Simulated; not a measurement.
# TlBr2: which structure is lowest, part 4 of 4

2 trial structures of TlBr2 are relaxed, then compared.

DFT PBE, scalar-relativistic, plane waves, PAW.

**8. A loose first relaxation (candidate B)**

input.yaml

```yaml
crystal:
  lattice:
    - [0.0, 3.5105895241, 3.5105895241]
    - [3.5105895241, 0.0, 3.5105895241]
    - [3.5105895241, 3.5105895241, 0.0]
  atoms:
    - { symbol: Tl, position: [0.0, 0.0, 0.0] }
    - { symbol: Br, position: [0.25, 0.25, 0.25] }
    - { symbol: Br, position: [0.75, 0.75, 0.75] }
basis:
  ecutwfc: 420
kpoints:
  mp_grid: { grid: [4, 4, 4] }
hamiltonian:
  xc: pbe
scf:
  occupations: { method: gaussian, width: 0.1 }
  lower_state_search: "off"
output:
  forces: true
  stress: true
  eigenvalues: true
relax:
  adjacent_minimum: "off"
  f_tol: 0.04
  max_steps: 70
  cell: { stress_tol: 0.4 }
```

The run is started by

```sh
dft run input.yaml --threads 1 --pin off --max-ram 2560MiB --backend cpu --events-out ev --progress --plain --runs-dir out
```

What it wrote:

```text
Warning: RAYON_NUM_THREADS=1 ignored (pool sized by the plan → 1); use --threads N
Engine: dft, x86_64-unknown-linux-gnu
Pseudopotentials: kind: paw
Pseudopotential: Tl, paw, valence charge 13, recommended cutoff 420 eV (normal), Tl.paw
Pseudopotential: Br, paw, valence charge 7, recommended cutoff 420 eV (normal), Br.paw
Functional definition: PBE
  parameter kappa = 0.804
  parameter beta = 0.06672455060314922
  exchange = pbe_x(kappa = kappa, mu = beta*pi^2/3)
  correlation = pbe_c(beta = beta)
Crystal: 3 atoms, lattice volume = 86.531 Å³
Basis set: ecut = 420 eV, 1687 PW (Γ), exchange–correlation on 72×72×72 points (8 copies of the dense FFT grid, shifted against one another)
Bands: 18, of which v1, the nominal top of the filled ones, is band 14 counted from 1 (13 counted from 0)
Symmetry: 48 space group operations
Space group: Fm-3m (ITA 225), of the structure as read, at distance tolerance 4.4e-5 Å
k-points: 8 of 64
Non-local potential: Tl, projectors of the file, l = 0: 2, l = 1: 2, l = 2: 2, l = 3: 1
Non-local potential: Br, projectors of the file, l = 0: 2, l = 1: 2, l = 2: 2
PAW form: soft (Blöchl's): semilocal exchange-correlation on the pseudo side does not see the compensation charge
PAW one-centre angular grid: Tl, 590 points (default); XC on 64 Gauss nodes
PAW one-centre angular grid: Br, 110 points (default); XC on 64 Gauss nodes
Initial density: superposition of atomic densities (neutral atoms: chi_scale 0, normalization atom), corrected by the library's trained network
Initial wavefunctions: pseudopotential atomic-orbital guess
Functional: x = pbe(κ = 0.804, μ = 0.2195149727645171), c = pbe(β = 0.06672455060314922)
SCF iter   1: F=—  HF=-17011.476854 eV  |F-HF|=—  |Δ(HF+E_count)|=         —  Δρ=1.89e-3  dr2=3.68e-3  ethr=1.77e-3  ⟨swp⟩=6.9  Hψ=769  notcnv=0
preconditioner: auto → LDOS  [metal: Δε(μ)=0.097 eV  Ē_g=12.411 eV  σ=0.100 eV  W_gap=0.48  n_scr=14 (ndim 8)  ℏωp=20.7 eV  f_vac=0.068  D(μ)=5.94/eV (n_scr^D=58)  β→1.0]
SCF iter   2: F=—  HF=-17011.475303 eV  |F-HF|=—  |Δ(HF+E_count)|=   1.55e-3  Δρ=9.10e-4  dr2=1.73e-3  ethr=1.36e-5  ⟨swp⟩=2.2  Hψ=343  notcnv=0
SCF iter   3: F=—  HF=-17011.474918 eV  |F-HF|=—  |Δ(HF+E_count)|=   3.84e-4  Δρ=9.28e-4  dr2=8.47e-4  ethr=6.41e-6  ⟨swp⟩=2.0  Hψ=193  notcnv=0
SCF iter   4: F=—  HF=-17011.474753 eV  |F-HF|=—  |Δ(HF+E_count)|=   1.65e-4  Δρ=3.41e-4  dr2=2.63e-4  ethr=3.14e-6  ⟨swp⟩=2.0  Hψ=236  notcnv=0
SCF iter   5: F=—  HF=-17011.474661 eV  |F-HF|=—  |Δ(HF+E_count)|=   9.23e-5  Δρ=9.43e-5  dr2=1.33e-5  ethr=9.74e-7  ⟨swp⟩=2.0  Hψ=221  notcnv=0
SCF iter   6: F=—  HF=-17011.474659 eV  |F-HF|=—  |Δ(HF+E_count)|=   1.29e-6  Δρ=2.69e-5  dr2=1.03e-6  ethr=4.93e-8  ⟨swp⟩=2.4  Hψ=233  notcnv=0
SCF iter   7: F=-17011.474660 eV  HF=-17011.474660 eV  |F-HF|=2.02e-8  |Δ(HF+E_count)|=   4.11e-7  Δρ=4.41e-6  dr2=1.39e-8  ethr=3.70e-10  ⟨swp⟩=4.9  Hψ=750  notcnv=0
SCF 1 converged in 7 iterations: F = -17011.474660 eV  dr2 = 1.39e-8
relax step   1: F+E_penalty+E_count = -17011.47465982 eV  Δ(F+E_penalty+E_count) = +0.000e0 eV  max|allowed force component| = 1.542e-17 eV/Å  Δτ_max = 0.0000 Å  P = +6.132 GPa  Ω = 86.531 Å³  (7 SCF iters, dr2 threshold 1.00e-7 eV, accepted)
Crystal: 3 atoms, lattice volume = 99.483 Å³
Basis set: ecut = 420 eV, 1917 PW (Γ), exchange–correlation on 72×72×72 points (8 copies of the dense FFT grid, shifted against one another)
Initial density: handed on by an earlier stage of this run
Initial wavefunctions: those handed on with the density
iter 1 solved again at ethr=1.00e-4 eV; its pass at ethr=3.10e-3 eV (dr2=2.71e-2 eV) is discarded
SCF iter   1: F=—  HF=-17011.735570 eV  |F-HF|=—  |Δ(HF+E_count)|=         —  Δρ=3.15e-3  dr2=2.61e-2  ethr=1.00e-4  ⟨swp⟩=1.9  Hψ=895  notcnv=0
preconditioner: auto → LDOS  [metal: Δε(μ)=0.084 eV  Ē_g=11.882 eV  σ=0.100 eV  W_gap=0.43  n_scr=14 (ndim 8)  ℏωp=19.3 eV  f_vac=0.099  D(μ)=6.67/eV (n_scr^D=64)  β→1.0]
SCF iter   2: F=—  HF=-17011.728810 eV  |F-HF|=—  |Δ(HF+E_count)|=   6.76e-3  Δρ=2.83e-3  dr2=9.54e-3  ethr=9.66e-5  ⟨swp⟩=2.0  Hψ=258  notcnv=0
SCF iter   3: F=—  HF=-17011.728907 eV  |F-HF|=—  |Δ(HF+E_count)|=   9.63e-5  Δρ=1.68e-3  dr2=7.48e-3  ethr=3.53e-5  ⟨swp⟩=2.1  Hψ=186  notcnv=0
SCF iter   4: F=—  HF=-17011.727249 eV  |F-HF|=—  |Δ(HF+E_count)|=   1.66e-3  Δρ=1.52e-3  dr2=3.34e-3  ethr=2.77e-5  ⟨swp⟩=2.5  Hψ=217  notcnv=0
SCF iter   5: F=—  HF=-17011.726376 eV  |F-HF|=—  |Δ(HF+E_count)|=   8.72e-4  Δρ=5.46e-4  dr2=7.00e-4  ethr=1.24e-5  ⟨swp⟩=1.0  Hψ=144  notcnv=0
SCF iter   6: F=—  HF=-17011.726131 eV  |F-HF|=—  |Δ(HF+E_count)|=   2.46e-4  Δρ=9.54e-5  dr2=2.26e-5  ethr=2.59e-6  ⟨swp⟩=2.8  Hψ=237  notcnv=0
SCF iter   7: F=—  HF=-17011.726123 eV  |F-HF|=—  |Δ(HF+E_count)|=   8.01e-6  Δρ=1.26e-5  dr2=1.78e-7  ethr=1.11e-9  ⟨swp⟩=5.6  Hψ=903  notcnv=0
SCF iter   8: F=-17011.726123 eV  HF=-17011.726123 eV  |F-HF|=1.60e-10  |Δ(HF+E_count)|=   1.31e-7  Δρ=1.29e-6  dr2=1.30e-9  ethr=6.60e-10  ⟨swp⟩=3.0  Hψ=554  notcnv=0
SCF 2 converged in 8 iterations: F = -17011.726123 eV  dr2 = 1.30e-9
relax step   2: F+E_penalty+E_count = -17011.72612283 eV  Δ(F+E_penalty+E_count) = -2.515e-1 eV  max|allowed force component| = 2.606e-16 eV/Å  Δτ_max = 0.0000 Å  P = +0.869 GPa  Ω = 99.483 Å³  energy of the carried Pulay correction = -1.963e-3 eV  (8 SCF iters, dr2 threshold 3.00e-7 eV, accepted)
Crystal: 3 atoms, lattice volume = 102.001 Å³
Basis set: ecut = 420 eV, 1989 PW (Γ), exchange–correlation on 72×72×72 points (8 copies of the dense FFT grid, shifted against one another)
iter 1 solved again at ethr=2.92e-6 eV; its pass at ethr=3.10e-3 eV (dr2=7.88e-4 eV) is discarded
SCF iter   1: F=—  HF=-17011.734857 eV  |F-HF|=—  |Δ(HF+E_count)|=         —  Δρ=5.34e-4  dr2=7.63e-4  ethr=2.92e-6  ⟨swp⟩=2.2  Hψ=910  notcnv=0
preconditioner: auto → LDOS  [metal: Δε(μ)=0.061 eV  Ē_g=11.859 eV  σ=0.100 eV  W_gap=0.33  n_scr=14 (ndim 8)  ℏωp=19.1 eV  f_vac=0.095  D(μ)=6.95/eV (n_scr^D=64)  β→1.0]
SCF iter   2: F=—  HF=-17011.734684 eV  |F-HF|=—  |Δ(HF+E_count)|=   1.73e-4  Δρ=4.64e-4  dr2=2.92e-4  ethr=2.83e-6  ⟨swp⟩=2.0  Hψ=207  notcnv=0
SCF iter   3: F=—  HF=-17011.734680 eV  |F-HF|=—  |Δ(HF+E_count)|=   3.55e-6  Δρ=2.93e-4  dr2=2.32e-4  ethr=1.08e-6  ⟨swp⟩=1.6  Hψ=173  notcnv=0
SCF iter   4: F=—  HF=-17011.734628 eV  |F-HF|=—  |Δ(HF+E_count)|=   5.17e-5  Δρ=2.71e-4  dr2=1.04e-4  ethr=8.59e-7  ⟨swp⟩=2.6  Hψ=224  notcnv=0
SCF iter   5: F=—  HF=-17011.734600 eV  |F-HF|=—  |Δ(HF+E_count)|=   2.87e-5  Δρ=8.54e-5  dr2=1.71e-5  ethr=3.86e-7  ⟨swp⟩=1.0  Hψ=144  notcnv=0
SCF iter   6: F=—  HF=-17011.734594 eV  |F-HF|=—  |Δ(HF+E_count)|=   5.77e-6  Δρ=1.17e-5  dr2=3.05e-7  ethr=6.32e-8  ⟨swp⟩=2.8  Hψ=238  notcnv=0
SCF iter   7: F=-17011.734594 eV  HF=-17011.734594 eV  |F-HF|=3.82e-10  |Δ(HF+E_count)|=   6.42e-8  Δρ=1.93e-6  dr2=5.02e-9  ethr=1.11e-9  ⟨swp⟩=5.0  Hψ=659  notcnv=0
SCF 3 converged in 7 iterations: F = -17011.734594 eV  dr2 = 5.02e-9
relax step   3: F+E_penalty+E_count = -17011.73459395 eV  Δ(F+E_penalty+E_count) = -8.471e-3 eV  max|allowed force component| = 1.881e-16 eV/Å  Δτ_max = 0.0000 Å  P = +0.270 GPa  Ω = 102.001 Å³  energy of the carried Pulay correction = -2.308e-3 eV  (7 SCF iters, dr2 threshold 3.00e-7 eV, accepted)
Initial wavefunctions: pseudopotential atomic-orbital guess (no wavefunctions were taken with the density)
iter 1 solved again at ethr=4.18e-7 eV; its pass at ethr=3.10e-3 eV (dr2=1.13e-4 eV) is discarded
SCF iter   1: F=—  HF=-17011.736086 eV  |F-HF|=—  |Δ(HF+E_count)|=         —  Δρ=1.43e-4  dr2=3.71e-6  ethr=4.18e-7  ⟨swp⟩=3.6  Hψ=1189  notcnv=0
preconditioner: auto → LDOS  [metal: Δε(μ)=0.058 eV  Ē_g=11.868 eV  σ=0.100 eV  W_gap=0.32  n_scr=14 (ndim 8)  ℏωp=19.1 eV  f_vac=0.095  D(μ)=6.97/eV (n_scr^D=64)  β→1.0]
SCF iter   2: F=—  HF=-17011.736140 eV  |F-HF|=—  |Δ(HF+E_count)|=   5.37e-5  Δρ=4.62e-5  dr2=2.29e-6  ethr=1.38e-8  ⟨swp⟩=2.1  Hψ=245  notcnv=0
SCF iter   3: F=—  HF=-17011.736138 eV  |F-HF|=—  |Δ(HF+E_count)|=   2.25e-6  Δρ=1.27e-5  dr2=1.20e-7  ethr=8.50e-9  ⟨swp⟩=2.0  Hψ=213  notcnv=0
SCF iter   4: F=—  HF=-17011.736138 eV  |F-HF|=—  |Δ(HF+E_count)|=   2.17e-7  Δρ=6.03e-6  dr2=8.27e-8  ethr=4.43e-10  ⟨swp⟩=2.4  Hψ=234  notcnv=0
SCF iter   5: F=—  HF=-17011.736138 eV  |F-HF|=—  |Δ(HF+E_count)|=   2.16e-8  Δρ=3.03e-6  dr2=2.00e-8  ethr=3.06e-10  ⟨swp⟩=1.0  Hψ=144  notcnv=0
SCF iter   6: F=-17011.736138 eV  HF=-17011.736138 eV  |F-HF|=6.77e-10  |Δ(HF+E_count)|=   4.47e-9  Δρ=6.31e-7  dr2=9.15e-10  ethr=7.11e-12  ⟨swp⟩=3.0  Hψ=645  notcnv=0
SCF 4 converged in 6 iterations: F = -17011.736138 eV  dr2 = 9.15e-10
relax step   4: F+E_penalty+E_count = -17011.73613770 eV  Δ(F+E_penalty+E_count) = -1.544e-3 eV  max|allowed force component| = 1.974e-16 eV/Å  Δτ_max = 0.0000 Å  P = +0.259 GPa  Ω = 102.001 Å³  stress off target by 2.59e-1 GPa  SCF on the basis re-selected at this cell (its energy is not comparable with the rows above)  (6 SCF iters)
basis re-selected at this cell: Δ(F+E_penalty+E_count) = -1.544e-3 eV, ΔP = -0.011 GPa vs the last step (what re-selecting the basis moved, of the pressure what is left beyond the Pulay correction that the steps carried, after the strain that the cell walked since its last selection, with what the two solves' SCF thresholds leave and, on support functions, any second-order correction that the steps lacked; it is no measure of the basis error at this ecutwfc). This SCF's stress stands 2.59e-1 GPa from its target on what of the cell is left free (relax.cell.stress_tol is 4.00e-1 GPa) and its largest allowed force component is 1.97e-16 eV/Å (relax.f_tol is 4.00e-2 eV/Å): within both
SCF converged after 6 iterations
Free energy (F): -17011.736138 eV
Harris-Foulkes:  -17011.736138 eV  (|F-HF|=6.77e-10)
Internal energy: -17011.701268 eV  (E = F + TS)
E sigma→0 (E₀):  -17011.718703 eV
Entropy (-TS):   -0.034870 eV (-11.623 meV/atom)
Fermi energy:    3.216824 eV
--- Per-component energies (eV) ---
  E_band       = -91.274187
  E_kinetic    = 598.730152
  E_local      = -1650.783317  (includes V_loc(G=0)·N_el)
  E_nonlocal   = 458.702237
  E_hartree    = 572.918579
  E_xc         = -756.491515
  E_vxc        = -345.005576  (∫ρ·V_xc dr)
  E_paw        = -14659.413257  (= ΣΔE_a)
  E_vpaw       = -298.754664  (= ΣTr[D̂ρ^β])
  E_aug_tail   = 0.000033  (compensation charges beyond the density's cutoff)
  E_ewald      = -1575.364180
  E_smearing   = -0.034870  (= −TS)
  E_closure    = 0.000000  (closes the sum)
  Σ components = -17011.736138   (vs F -17011.736138, Δ=0.00e0)
--- Forces (eV/Å), atoms counted from 1 ---
  atom   1  Tl     0.00000000    -0.00000000     0.00000000
  atom   2  Br    -0.00000000    -0.00000000    -0.00000000
  atom   3  Br     0.00000000     0.00000000     0.00000000
  max |Σ_I F_I| component: 4.63e-17 eV/Å
--- Stress (GPa, compression-positive) ---
        0.258586      -0.000000      -0.000000
       -0.000000       0.258586      -0.000000
       -0.000000      -0.000000       0.258586
  P = ⅓ Tr σ = 0.2586 GPa (2.586 kbar)
--- Band table (eV; the first three rows and the last of 8) ---
  k-point 0: bands = ["-10.6995", "-9.8679", "-6.7830", "-6.7830", "-6.7830", "-6.7205", "-6.7205", "-0.0526", "1.3691", "1.3691", "1.3691", "2.2984", "2.2984", "2.2984", "7.4082", "7.4082", "7.4082", "10.5862"]
  k-point 1: bands = ["-10.5660", "-9.9998", "-6.7738", "-6.7738", "-6.7201", "-6.7201", "-6.7066", "-0.8668", "1.2409", "1.3455", "1.3455", "2.0872", "2.0872", "3.1799", "7.7810", "8.0046", "8.0046", "12.0459"]
  k-point 2: bands = ["-10.3092", "-10.2451", "-6.7669", "-6.7669", "-6.7174", "-6.7174", "-6.6457", "-1.4287", "1.2270", "1.3559", "1.3559", "1.8555", "1.8555", "3.6007", "8.7922", "8.7922", "8.8857", "11.6828"]
  k-point 7: bands = ["-10.2608", "-10.2608", "-6.7451", "-6.7274", "-6.7174", "-6.6829", "-6.6829", "-1.9641", "0.2416", "1.4266", "1.4266", "2.8839", "2.9603", "3.1249", "8.6868", "8.6868", "9.1838", "10.9580"]
--- Relaxed structure (3 steps of the walk, 3 accepted, 1 SCFs on fresh bases) ---
  F+E_penalty+E_count = -17011.73613770 eV   max|allowed force component| = 1.974e-16 eV/Å   (the final SCF, on the basis selected at the relaxed cell)
  cell:  # Å, volume = 102.0007 Å³
    - [-8.152595252632941e-34, 3.7084379097980453, 3.7084379097980453]
    - [3.7084379097980453, 7.133520846053823e-34, 3.7084379097980453]
    - [3.7084379097980453, 3.7084379097980453, 1.630519050526589e-33]
  atoms:
    - { symbol: Tl, position: [-1.0377793966289815e-33, 4.480281095578861e-34, 1.1977894357567979e-33] }
    - { symbol: Br, position: [0.25, 0.25, 0.25] }
    - { symbol: Br, position: [0.75, 0.75, 0.75] }
```

It took 2.7 s on 1 thread of Intel Xeon 6975P-C (Granite Rapids), shared host; peak memory 0.39 GiB.

Step by step:

```csv
step,energy from step 1 (eV/cell),largest force component (eV/Å),pressure (GPa),volume (Å³)
1,0.0000,0.0000,6.13,86.53
2,-0.2515,0.0000,0.87,99.48
3,-0.2599,0.0000,0.27,102.00
4,-0.2615,0.0000,0.26,102.00
```

Step 1 is the start. Step 4 repeats the geometry before it on a plane-wave basis chosen anew for that cell, so its energy need not be comparable with the rows above.

Lengths and angles in the start's conventional setting:

|  | before | after | change |
| --- | --- | --- | --- |
| a (Å) | 7.021 | 7.417 | +5.6 % |
| b (Å) | 7.021 | 7.417 | +5.6 % |
| c (Å) | 7.021 | 7.417 | +5.6 % |
| volume (Å³/atom) | 28.84 | 34.00 | +17.9 % |
| shortest distance (Å) | 3.040 | 3.212 | +5.6 % |
| space group (0.01 Å) | Fm-3m | Fm-3m | same |

Forces and stress were held to the start's 48 operations: a distortion of lower symmetry was not tested.

**9. Full relaxation (candidate B)**

input.yaml

```yaml
crystal:
  lattice:
    - [0.0, 3.7084379098, 3.7084379098]
    - [3.7084379098, 0.0, 3.7084379098]
    - [3.7084379098, 3.7084379098, 0.0]
  atoms:
    - { symbol: Tl, position: [0.0, 0.0, 0.0] }
    - { symbol: Br, position: [0.25, 0.25, 0.25] }
    - { symbol: Br, position: [0.75, 0.75, 0.75] }
basis:
  ecutwfc: 420
kpoints:
  mp_grid: { grid: [12, 12, 12] }
hamiltonian:
  xc: pbe
scf:
  occupations: { method: gaussian, width: 0.1 }
output:
  forces: true
  stress: true
  eigenvalues: true
relax:
  adjacent_minimum: "off"
  f_tol: 0.01
  max_steps: 80
  cell: { stress_tol: 0.05 }
```

The run is started by

```sh
dft run input.yaml --threads 1 --pin off --max-ram 2560MiB --backend cpu --events-out ev --progress --plain --runs-dir out
```

What it wrote, cut to the lines that bear on the results:

```text
Warning: RAYON_NUM_THREADS=1 ignored (pool sized by the plan → 1); use --threads N
[...]
[... 4 set-up lines as earlier in the session ...]
[...]
Crystal: 3 atoms, lattice volume = 102.001 Å³
[...]
  cell:  # Å, volume = 102.3781 Å³
    - [5.095372032895589e-35, 3.7130058741977794, 3.7130058741977794]
    - [3.7130058741977794, -8.279979553455334e-35, 3.7130058741977794]
    - [3.7130058741977794, 3.7130058741977794, 1.0827665569903128e-34]
  atoms:
    - { symbol: Tl, position: [-7.303180072497463e-35, 9.07036932460796e-35, 2.181937750054797e-35] }
    - { symbol: Br, position: [0.25, 0.25, 0.25] }
    - { symbol: Br, position: [0.75, 0.75, 0.75] }
```

Run time: 11 s. Hardware: 1 thread of Intel Xeon 6975P-C (Granite Rapids), shared host; peak memory 0.48 GiB.

Step by step:

| step | E - E(step 1) (eV/cell) | largest force component (eV/Å) | pressure (GPa) | volume (Å³) |
| --- | --- | --- | --- | --- |
| 1 | 0.0000 | 0.0000 | 0.13 | 102.00 |
| 2 | -0.0002 | 0.0000 | 0.05 | 102.38 |
| 3 | -0.0002 | 0.0000 | 0.05 | 102.38 |

Step 1 is the start. Step 3 repeats the geometry before it on a plane-wave basis chosen anew for that cell, so its energy need not be comparable with the rows above.

Lengths and angles in the start's conventional setting:

|  | before | after | change |
| --- | --- | --- | --- |
| a (Å) | 7.417 | 7.426 | +0.1 % |
| b (Å) | 7.417 | 7.426 | +0.1 % |
| c (Å) | 7.417 | 7.426 | +0.1 % |
| volume (Å³/atom) | 34.00 | 34.13 | +0.4 % |
| shortest distance (Å) | 3.212 | 3.216 | +0.1 % |
| space group (0.01 Å) | Fm-3m | Fm-3m | same |

Forces and stress were held to the start's 48 operations: a distortion of lower symmetry was not tested.

**10. Ranking**

This closing draws on all 4 parts.

Formation energies count from the elements, computed with the same settings in runs not shown here.

```
candidate                           start  space group at the end  atoms  volume (Å³/atom)  energy above the lowest (meV/atom)  gap on the mesh (eV)  formation energy (eV/atom)
        A       CaCl2 type (Pnnm, No. 58)                    Pnnm      6             37.47                                 0.0                  0.00                      -0.542
        B  fluorite type (Fm-3m, No. 225)                   Fm-3m      3             34.13                               130.9                  0.00                      -0.411
```

A (Pnnm) is lowest, 131 meV/atom under B. Other structures, not tried here, may lie lower. With -0.54 eV/atom the lowest lies under the elements, which doesn't yet make it stable against other compounds of them. Spin-orbit coupling is left out for Tl. The final runs have no spin polarisation, so no magnetic state was tried and one may lie lower.
